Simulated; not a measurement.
This script makes an atomisation energy of C₂H₆STe, SMILES CC(S)[TeH] with the program's Python interface.

`c2h6ste.py`:
```python
from collections import Counter

import dft as az


def energy(molecule, charge=0, unpaired=0):
    calc = molecule.calculation().basis(gaussian="def2-SVP").functional("B3LYP")
    if charge:
        calc = calc.charge(charge)
    if unpaired:
        calc = calc.spin("collinear", total=unpaired)
    report = calc.run(threads=1, backend="cpu").report
    if report["published_state_doubts"]:
        print("  doubts:", report["published_state_doubts"])
    return report["free_energy_ev"]

geometry_ang = [
    ("C", [-0.4135, 1.0985, 0.0146]),
    ("C", [-0.0829, -0.3337, -0.0131]),
    ("S", [1.5197, -0.5538, -0.8002]),
    ("Te", [0.0613, -1.08, 1.9908]),
    ("H", [0.292, 1.7241, 0.5531]),
    ("H", [-0.52, 1.5497, -1.0365]),
    ("H", [-1.4287, 1.2714, 0.4862]),
    ("H", [-0.7986, -0.8905, -0.5902]),
    ("H", [1.0919, -0.1621, -2.0191]),
    ("H", [0.362, -2.6749, 1.4173]),
]
system = az.Crystal.molecule()
for symbol, xyz in geometry_ang:
    system = system.atom(symbol, xyz)

unpaired = {"C": 2, "S": 2, "Te": 2, "H": 1}
counts = Counter(site.symbol for site in system.cartesian_sites)
atom_energy = {s: energy(az.Crystal.molecule().atom(s, (0, 0, 0)), 0, unpaired[s]) for s in counts}
whole = energy(system, 0, 0)
for s, e in atom_energy.items():
    print(f"{s:2s} x{counts[s]}  {e:14.5f} eV")
print(f"C2H6STe: {whole:.5f} eV")
split = sum(counts[s] * e for s, e in atom_energy.items()) - whole
print(f"atomisation energy (no zero-point term): {23.060548 * split:.1f} kcal/mol, {split / sum(counts.values()):.3f} eV an atom")
```

What does it cost to take this molecule apart into atoms?

772.3 kcal/mol from the electronic energies, without the zero-point term.

What the script printed:

```console
$ python c2h6ste.py
C  x2     -1028.97301 eV
S  x1    -10830.00002 eV
Te x1     -7294.40193 eV
H  x6       -13.63995 eV
C2H6STe: -20297.67984 eV
atomisation energy (no zero-point term): 772.3 kcal/mol, 3.349 eV an atom
```

Caveats:
- Total energies depend on the basis set; only differences at equal settings carry meaning.
- The geometry is a force-field or estimated start, not a minimum of this method, and the basis set is short of its limit. All parts are taken at fixed geometry, without zero-point energy.
- def2 sets replace the cores of elements past krypton by effective core potentials.
- b3lyp holds the VWN-RPA fit, as in Gaussian; the form of ORCA and Turbomole is b3lyp5.
- The spin-orbit lowering of heavy atoms is left out.
- The whole script took 6.1 s on 1 thread of Arm Neoverse V1, with other jobs on the host, peak memory 0.28 GiB.
